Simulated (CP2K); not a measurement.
# GFN2-xTB run of CH5BrGe (SMILES [GeH3][CH2]Br)

Aim: the vertical electron affinity of CH5BrGe at GFN2-xTB, from 2 runs. 

The results are computed with CP2K 2026.2.

2 further runs of the same task are left out: 2 that didn't finish.

**1. The molecule**

The species is CH5BrGe (8 atoms), meant as a singlet with charge 0. As SMILES, `[GeH3][CH2]Br`. Geometry: a GFN2-xTB relaxation, a rough one for these elements and not checked as a minimum.

Bond lengths: Ge1–C2 1.973 Å, C2–Br3 1.948 Å, Ge1–H4 1.491 Å, Ge1–H5 1.491 Å, Ge1–H6 1.496 Å, C2–H7 1.087 Å, C2–H8 1.088 Å. Some angles: Ge1–C2–Br3 106.4°, Ge1–C2–H7 113.7°, Ge1–C2–H8 113.7°, Br3–C2–H7 106.8°, Br3–C2–H8 106.8°, C2–Ge1–H4 108.6°, C2–Ge1–H5 108.6°, C2–Ge1–H6 110.6°, H7–C2–H8 109.0°, H4–Ge1–H5 109.2°.

**2. Energy and forces at GFN2-xTB**

molecule.pdb

```
HETATM    1 Ge   MOL A   1      -0.586   0.636  -0.477  1.00  0.00          GE
HETATM    2 C    MOL A   1       0.480  -0.550   0.685  1.00  0.00           C
HETATM    3 Br   MOL A   1       1.625  -1.593  -0.496  1.00  0.00          BR
HETATM    4 H    MOL A   1      -1.366  -0.206  -1.428  1.00  0.00           H
HETATM    5 H    MOL A   1       0.345   1.510  -1.246  1.00  0.00           H
HETATM    6 H    MOL A   1      -1.514   1.478   0.341  1.00  0.00           H
HETATM    7 H    MOL A   1       1.136  -0.017   1.369  1.00  0.00           H
HETATM    8 H    MOL A   1      -0.119  -1.260   1.251  1.00  0.00           H
END
```

calc.inp

```
&FORCE_EVAL
    METHOD Quickstep
    &DFT
        CHARGE 0
        MULTIPLICITY 1
        # Quickstep
        &QS
            METHOD XTB
            EPS_DEFAULT 1.0E-10
            &XTB
                GFN_TYPE TBLITE
                &TBLITE
                    METHOD GFN2
                &END TBLITE
                CHECK_ATOMIC_CHARGES F
            &END XTB
        &END QS
        # no periodic images
        &POISSON
            PERIODIC NONE
            POISSON_SOLVER ANALYTIC
        &END POISSON
        &SCF
            SCF_GUESS ATOMIC
            EPS_SCF 1.0E-07
            MAX_SCF 150
            ADDED_MOS 8
            &DIAGONALIZATION
                ALGORITHM STANDARD
            &END DIAGONALIZATION
            &MIXING
                METHOD DIRECT_P_MIXING
                ALPHA 0.4
            &END MIXING
            &SMEAR ON
                METHOD FERMI_DIRAC
                ELECTRONIC_TEMPERATURE [K] 300
            &END SMEAR
        &END SCF
        # extra output
        &PRINT
            &MOMENTS
                PERIODIC F
                REFERENCE COM
                MAX_MOMENT 1
            &END MOMENTS
            &MO ON
                ENERGIES T
                OCCUPATION_NUMBERS T
                NDIGITS 6
                &EACH
                    QS_SCF 0
                &END EACH
                ADD_LAST NUMERIC
            &END MO
            &HIRSHFELD OFF
            &END HIRSHFELD
        &END PRINT
    &END DFT
    &SUBSYS
        # box in angstrom
        &CELL
            ABC [angstrom] 15.1 15.1 14.8
            PERIODIC NONE
        &END CELL
        &TOPOLOGY
            COORD_FILE_NAME molecule.pdb
            COORD_FILE_FORMAT PDB
            CONN_FILE_FORMAT OFF
            &CENTER_COORDINATES
            &END CENTER_COORDINATES
        &END TOPOLOGY
    &END SUBSYS
    # extra output
    &PRINT
        &FORCES ON
        &END FORCES
    &END PRINT
&END FORCE_EVAL
&GLOBAL
    PROJECT_NAME calc
    RUN_TYPE ENERGY_FORCE
    PRINT_LEVEL MEDIUM
&END GLOBAL
```

Command:

```console
$ OMP_NUM_THREADS=1 cp2k.psmp calc.inp > calc.out
```

The program printed:

```text
CP2K| version string:                                       CP2K version 2026.2
[...]
 GLOBAL| Method name                                                        CP2K
[...]
 GLOBAL| Run type                                                   ENERGY_FORCE
[...]
                             - Atoms:                                          8
[...]
                             - Spherical basis functions:                     27
[...]
 Number of electrons:                                                         20
[...]
  *** SCF run converged in    16 steps ***
[...]
  Fermi energy:                                                -0.25346911216927
[...]
 TB_DIPOLE| Moment [Debye]         -1.41405638       1.35602758       0.70983004
 TB_DIPOLE| Derivative [a.u.]       0.00000000       0.00000000       0.00000000
[...]
 ENERGY| Total FORCE_EVAL ( QS ) energy [hartree]            -10.678137750158006
 FORCES| Atomic forces [hartree/bohr]
 FORCES|   Atom     x               y               z               |f|
 FORCES|      1  5.51741619E-05  1.01024454E-04 -1.56723048E-04   1.94453702E-04
 FORCES|      2 -3.26592465E-04  7.11582906E-06  1.15067532E-05   3.26872572E-04
 FORCES|      3  7.86833353E-05 -5.75831591E-05 -1.20630180E-04   1.55108117E-04
 FORCES|      4 -4.70491256E-05  5.71152875E-05  1.06634878E-04   1.29795121E-04
 FORCES|      5 -2.76057314E-05 -2.96134807E-05  3.35519246E-05   5.25810450E-05
 FORCES|      6  9.63895770E-05 -1.61881473E-04 -6.59265385E-05   1.99606790E-04
 FORCES|      7  1.74511918E-04  1.62377121E-04  1.87761162E-04   3.03438614E-04
 FORCES|      8 -3.51167047E-06 -7.85545774E-05  3.82505007E-06   7.87260088E-05
 FORCES| Sum    -2.95504384E-17  8.67226213E-17 -3.98816993E-17
 FORCES| Total atomic force                                       9.99229272E-17
[...]
```

Wall time 0.28 s (1 thread of Arm Neoverse V1, shared host).

**3. The doublet anion at the same level**

molecule.pdb is that of step 2.

molecule.inp

```
&GLOBAL
 PROJECT_NAME molecule
 RUN_TYPE ENERGY_FORCE
 PRINT_LEVEL MEDIUM
&END

&FORCE_EVAL
 METHOD QUICKSTEP
 &DFT
  CHARGE -1
  MULTIPLICITY 2
  UKS T
  # Quickstep
  &QS
   METHOD XTB
   EPS_DEFAULT 1.0E-10
   &XTB
    GFN_TYPE TBLITE
    &TBLITE
     METHOD GFN2
    &END
    CHECK_ATOMIC_CHARGES F
   &END
  &END
  &POISSON
   PERIODIC NONE
   POISSON_SOLVER ANALYTIC
  &END
  &SCF
   SCF_GUESS ATOMIC
   EPS_SCF 1.0E-07
   MAX_SCF 150
   ADDED_MOS 8
   &DIAGONALIZATION
    ALGORITHM STANDARD
   &END
   &MIXING
    METHOD DIRECT_P_MIXING
    ALPHA 0.4
   &END
  &END
  # extra output
  &PRINT
   &MOMENTS
    PERIODIC F
    REFERENCE COM
    MAX_MOMENT 1
   &END
   &MO ON
    ENERGIES T
    OCCUPATION_NUMBERS T
    NDIGITS 6
    &EACH
     QS_SCF 0
    &END
    ADD_LAST NUMERIC
   &END
   &HIRSHFELD OFF
   &END
  &END
 &END
 &SUBSYS
  &CELL
   ABC 15.1 15.1 14.8
   PERIODIC NONE
  &END
  &TOPOLOGY
   COORD_FILE_NAME molecule.pdb
   COORD_FILE_FORMAT PDB
   CONN_FILE_FORMAT OFF
   &CENTER_COORDINATES
   &END
  &END
 &END
 &PRINT
  &FORCES ON
  &END
 &END
&END
```

Command:

```console
$ OMP_NUM_THREADS=1 cp2k.psmp -i molecule.inp -o molecule.out
```

The program printed:

```text
CP2K| version string:                                       CP2K version 2026.2
[...]
 GLOBAL| Method name                                                        CP2K
[...]
 GLOBAL| Run type                                                   ENERGY_FORCE
[...]
                             - Atoms:                                          8
[...]
                             - Spherical basis functions:                     27
[...]
 Number of electrons:                                                         11
[...]
  *** SCF run converged in    20 steps ***
[...]
  Fermi energy:                                                 0.00824740129468
[...]
 TB_DIPOLE| Moment [Debye]         -1.25784919       1.35065403      -0.91573735
 TB_DIPOLE| Derivative [a.u.]       0.00000000       0.00000000       0.00000000
[...]
 ENERGY| Total FORCE_EVAL ( QS ) energy [hartree]            -10.788709773998352
 FORCES| Atomic forces [hartree/bohr]
 FORCES|   Atom     x               y               z               |f|
 FORCES|      1  1.83632641E-02 -1.99237673E-02  1.78206740E-02   3.24305781E-02
 FORCES|      2 -5.59109883E-02  5.18543694E-02  4.48342586E-02   8.84591713E-02
 FORCES|      3  6.26193603E-02 -5.67453908E-02 -6.80595775E-02   1.08504976E-01
 FORCES|      4 -4.83993180E-03  3.33836976E-03 -4.90587817E-03   7.65749914E-03
 FORCES|      5 -2.79614428E-03  5.34437725E-03 -4.81873763E-03   7.72016990E-03
 FORCES|      6 -9.85857186E-03  9.95788608E-03 -2.83072537E-03   1.42955916E-02
 FORCES|      7  7.22763854E-04  7.56965778E-03  9.44577711E-03   1.21262035E-02
 FORCES|      8 -8.29975208E-03 -1.39550220E-03  8.51420891E-03   1.19718446E-02
 FORCES| Sum     9.88792381E-17  6.28837260E-18  1.50920942E-16
 FORCES| Total atomic force                                       1.80537470E-16
[...]
```

Run time: 0.32 s. Hardware: 1 thread of Arm Neoverse V1, shared host.

**4. Summary of results**

At GFN2-xTB:

| quantity | value |
| --- | --- |
| singlet CH5BrGe: total energy | -10.67814 Eh |
| singlet CH5BrGe: dipole moment (from atomic charges alone) | 2.08 D |
| singlet CH5BrGe: HOMO energy | -11.02 eV |
| singlet CH5BrGe: LUMO energy | -6.00 eV |
| singlet CH5BrGe: HOMO–LUMO gap | 5.02 eV |
| singlet CH5BrGe: largest force on an atom | 0.017 eV/Å |
| doublet anion: total energy | -10.78871 Eh |
| doublet anion: HOMO energy (highest over α and β) | -0.02 eV |
| doublet anion: LUMO energy (lowest over α and β) | 0.47 eV |
| doublet anion: largest force on an atom | 5.580 eV/Å |
| vertical electron affinity (to the doublet anion) | 3.009 eV |

What this shows: At fixed nuclei the extra electron is bound by 3.01 eV (69 kcal/mol). A minimal valence basis can't be trusted even for the sign of an electron affinity. No empirical shift is applied, and without it xTB methods put this difference several eV too high. The dipole (singlet CH5BrGe) comes from point charges on the atoms alone, without atomic dipoles, so it is partial.
